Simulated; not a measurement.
# Lu2Hf (element-swapped structure): how the settings move a single-point run, part 2 of 2

Aim: see which settings change the result for Lu2Hf (element-swapped structure), by how much, and at what cost.

Reference level DFT PBE, plane waves, PAW, scalar-relativistic, no spin polarisation. Earlier steps stand in the parts before.

### Step 4. Changing settings: dr2_threshold 1.0e-09, scf.algorithm density_mixing, pseudopotentials.source jth

input.yaml

```yaml
crystal:
  lattice:
    - [0.0, 4.100855, 4.100855]
    - [4.100855, 0.0, 4.100855]
    - [4.100855, 4.100855, 0.0]
  atoms:
    - { symbol: Hf, position: [0.0, 0.0, 0.0] }
    - { symbol: Hf, position: [0.25, 0.25, 0.25] }
    - { symbol: Lu, position: [0.625, 0.625, 0.625] }
    - { symbol: Lu, position: [0.125, 0.625, 0.625] }
    - { symbol: Lu, position: [0.625, 0.625, 0.125] }
    - { symbol: Lu, position: [0.625, 0.125, 0.625] }
  symmetry: { tolerance: 0.0003 }
kpoints:
  mp_grid: { grid: [4, 4, 4], shift: [0, 0, 0] }
magnetization:
  spin_polarized: false
scf:
  occupations: { method: fermi_dirac }
  convergence: { dr2_threshold: 1.0e-09 }
  algorithm: density_mixing
hamiltonian:
  pseudopotentials: { kind: paw, source: jth }
  xc: pbe
basis:
  ecutwfc: 420
output:
  forces: true
  stress: true
  eigenvalues: true
```

Command:

```bash
$ dft run input.yaml --threads 1 --pin off --max-ram 2560MiB --backend cpu --events-out ev --progress --plain --runs-dir out
```

Log (excerpt; [...] marks lines left out):

```text
Warning: basis.ecutwfc = 420 eV is below the records' recommended 1290 eV, and the density's cutoff is lower with it unless basis.ecutrho_ratio is high enough to keep the records' density cutoff: compare with a run at a higher cutoff
Warning: <dir> the checks of this Hf dataset prove no rule for summing its radial tables, as where they were carried onto another mesh than they were made on, and Gregory's rule is taken, under which a leading mesh point left out moves its sums only by what lay on the interval it spanned. [...]
Warning: <dir> the checks of this Lu dataset prove no rule for summing its radial tables, as where they were carried onto another mesh than they were made on, and Gregory's rule is taken, under which a leading mesh point left out moves its sums only by what lay on the interval it spanned. [...]
Warning: output.stress: scf.convergence.dr2_threshold = 1e-9 eV is looser than the 6e-10 eV advised for a printed stress (1e-10 eV for each atom of the cell: 6). What an SCF threshold leaves in a stress goes as its square root, and in the free energy as the threshold itself, and one [...]
Warning: RAYON_NUM_THREADS=1 ignored (pool sized by the plan → 1); use --threads N
[...]
Pseudopotentials: kind: paw
Pseudopotential: Hf, paw, valence charge 12, recommended cutoff 1230 eV (normal), Hf.paw
Pseudopotential: Lu, paw, valence charge 25, recommended cutoff 1290 eV (normal), Lu.paw
Functional definition: PBE
[...]
Crystal: 6 atoms, lattice volume = 137.928 Å³
Basis set: ecut = 420 eV, 2733 PW (Γ), exchange–correlation on 80×80×80 points (8 copies of the dense FFT grid, shifted against one another)
Bands: 75, of which v1, the nominal top of the filled ones, is band 62 counted from 1 (61 counted from 0)
Symmetry: 48 space group operations
Space group: Fd-3m (ITA 227), of the structure as read, at distance tolerance 1.6e-3 Å
k-points: 8 of 64
[...]
SCF iter   1: F=—  HF=-77726.674166 eV  |F-HF|=—  |Δ(HF+E_count)|=         —  Δρ=5.29e-2  dr2=8.79e0  ethr=3.10e-3  ⟨swp⟩=7.1  Hψ=2726  notcnv=0
[...]
SCF iter  11: F=-77725.860126 eV  HF=-77725.860126 eV  |F-HF|=1.60e-10  |Δ(HF+E_count)|=  6.84e-10  Δρ=3.10e-7  dr2=1.76e-10  ethr=1.00e-12  ⟨swp⟩=8.9  Hψ=2777  notcnv=0
[...]
SCF converged after 11 iterations
Free energy (F): -77725.860126 eV
[...]
E sigma→0 (E₀):  -77725.657207 eV
Entropy (-TS):   -0.405837 eV (-67.640 meV/atom)
Fermi energy:    18.850618 eV
[...]
--- Forces (eV/Å), atoms counted from 1 ---
  atom   1  Hf    -0.00000000     0.00000000    -0.00000000
  atom   2  Hf    -0.00000000    -0.00000000    -0.00000000
  atom   3  Lu     0.00000000    -0.00000000    -0.00000000
  atom   4  Lu     0.00000000     0.00000000    -0.00000000
  atom   5  Lu     0.00000000    -0.00000000    -0.00000000
  atom   6  Lu     0.00000000    -0.00000000    -0.00000000
[...]
--- Stress (GPa, compression-positive) ---
       12.439816       0.000000       0.000000
       -0.000000      12.439816      -0.000000
        0.000000      -0.000000      12.439816
  P = ⅓ Tr σ = 12.4398 GPa (124.398 kbar)
--- Band table (eV; the first three rows and the last of 8) ---
[...]
```

Wall time 6.4 s (1 thread of an Arm CPU, shared host); peak memory 0.44 GiB.

After a change of potentials the difference of the totals has no physical meaning; the pressure goes from 11.0 to 12.4 GPa. The cutoff is far under what these potentials recommend, so these values carry a basis error that can be large. Cost: 11 SCF cycles against 9, 6.4 s against 9.3 s.

### Step 5. Variant: eigensolver.kind davidson, ecutwfc 44.1 Ry

input.yaml

```yaml
crystal:
  lattice:
    - [0.0, 4.100855, 4.100855]
    - [4.100855, 0.0, 4.100855]
    - [4.100855, 4.100855, 0.0]
  atoms:
    - { symbol: Hf, position: [0.0, 0.0, 0.0] }
    - { symbol: Hf, position: [0.25, 0.25, 0.25] }
    - { symbol: Lu, position: [0.625, 0.625, 0.625] }
    - { symbol: Lu, position: [0.125, 0.625, 0.625] }
    - { symbol: Lu, position: [0.625, 0.625, 0.125] }
    - { symbol: Lu, position: [0.625, 0.125, 0.625] }
  symmetry: { tolerance: 0.0003 }
kpoints:
  mp_grid: { grid: [4, 4, 4], shift: [0, 0, 0] }
magnetization:
  spin_polarized: false
scf:
  occupations: { method: fermi_dirac }
  eigensolver: { kind: davidson }
hamiltonian:
  pseudopotentials: { kind: paw }
  xc: pbe
basis:
  ecutwfc: "44.1 Ry"
output:
  forces: true
  stress: true
  eigenvalues: true
  write_density: true
  write_potential: true
  elf: true
  volumetric_format: npy
```

Command:

```bash
$ dft run input.yaml --threads 1 --pin off --max-ram 2560MiB --backend cpu --events-out ev --progress --plain --runs-dir out
```

Log (excerpt; [...] marks lines left out):

```text
Warning: RAYON_NUM_THREADS=1 ignored (pool sized by the plan → 1); use --threads N
[...]
[... 4 set-up lines as earlier in the session ...]
[...]
Crystal: 6 atoms, lattice volume = 137.928 Å³
Basis set: ecut = 600.0110667240353 eV, 4645 PW (Γ), exchange–correlation on 96×96×96 points (8 copies of the dense FFT grid, shifted against one another)
Bands: 92, of which v1, the nominal top of the filled ones, is band 76 counted from 1 (75 counted from 0)
[... 2 set-up lines as earlier in the session ...]
k-points: 8 of 64
[...]
SCF iter   1: F=—  HF=-90368.563687 eV  |F-HF|=—  |Δ(HF+E_count)|=         —  Δρ=6.78e-3  dr2=1.53e-1  ethr=1.77e-3  ⟨swp⟩=6.0  Hψ=2866  notcnv=0
[...]
SCF iter   9: F=-90368.546389 eV  HF=-90368.546389 eV  |F-HF|=2.20e-8  |Δ(HF+E_count)|=   2.27e-7  Δρ=4.09e-6  dr2=3.65e-8  ethr=1.34e-10  ⟨swp⟩=4.0  Hψ=1893  notcnv=0
[...]
SCF converged after 9 iterations
Free energy (F): -90368.546389 eV
[...]
E sigma→0 (E₀):  -90368.353304 eV
Entropy (-TS):   -0.386169 eV (-64.362 meV/atom)
Fermi energy:    18.125346 eV
[...]
--- Forces (eV/Å), atoms counted from 1 ---
  atom   1  Hf    -0.00000000     0.00000000     0.00000000
  atom   2  Hf    -0.00000000    -0.00000000     0.00000000
  atom   3  Lu     0.00000000    -0.00000000    -0.00000000
  atom   4  Lu     0.00000000    -0.00000000    -0.00000000
  atom   5  Lu     0.00000000    -0.00000000     0.00000000
  atom   6  Lu     0.00000000    -0.00000000    -0.00000000
[...]
--- Stress (GPa, compression-positive) ---
       10.996722       0.000000      -0.000000
        0.000000      10.996722       0.000000
       -0.000000       0.000000      10.996722
  P = ⅓ Tr σ = 10.9967 GPa (109.967 kbar)
--- Band table (eV; the first three rows and the last of 8) ---
[...]
```

Wall time 24 s (1 thread of an Arm CPU, shared host); peak memory 0.61 GiB.

Changing the solver and cutoff moves the energy by -1.2 meV/atom. More plane waves (600.011 against 420 eV) lower the energy, so the reference carries about that much basis error.

### Step 6. All runs together

What follows sums up all 2 parts.

| run | ending | energy change | pressure (GPa) | gap (eV) | force (eV/Å) | cycles | time |
| --- | --- | --- | --- | --- | --- | --- | --- |
| reference | converged | 0 | 11.0 | 0.00 | 0.00 | 9 | 9.3 s |
| 1: pseudopotentials.kind nc, dispersion d3bjatm | converged | not comparable | 71.6 | 0.00 | 0.00 | 26 | 26 s |
| 2: dr2_threshold 1.0e-09, scf.algorithm density_mixing, pseudopotentials.source jth | converged | not comparable | 12.4 | 0.00 | 0.00 | 11 | 6.4 s |
| 3: eigensolver.kind davidson, ecutwfc 44.1 Ry | converged | -1.2 meV/atom | 11.0 | 0.00 | 0.00 | 9 | 24 s |

Times don't compare one to one where runs were asked for different outputs or read a saved state (see the inputs); cycles may leave out searches for a lower state.

Residual by cycle in the longest SCF loop of each run; runs are numbered as in the table. The quantity is the density residual dr2, in eV.

| cycle | reference | run 1 | run 2 | run 3 |
| --- | --- | --- | --- | --- |
| 1 | 0.153 | 4.8e3 | 8.79 | 0.153 |
| 3 | 0.00125 | 2.0e3 | 0.47 | 0.00136 |
| 6 | 1.3e-5 | 210 | 5.3e-4 | 3.8e-5 |
| 8 | 2.1e-7 | 1.64 | 1.5e-6 | 5.0e-7 |
| 10 | - | 6.19 | 2.8e-9 | - |
| 12 | - | 0.905 | - | - |
| 15 | - | 0.00139 | - | - |
| 17 | - | 0.00612 | - | - |
| 19 | - | 0.00175 | - | - |
| 21 | - | 3.0e-4 | - | - |
| 24 | - | 2.0e-5 | - | - |
| 26 | - | 2.1e-8 | - | - |

**Reading.** «eigensolver.kind davidson, ecutwfc 44.1 Ry» moves the energy by -1.2 meV/atom. Runs 1 and 2 ran under the cutoff that the potentials recommend, as the log warns, so basis error is mixed into their values, and swamps them where the cutoff is far short.

The reference is no final answer either: its mesh is coarse for a cell with so small a gap or none; the structure is made up and not relaxed.
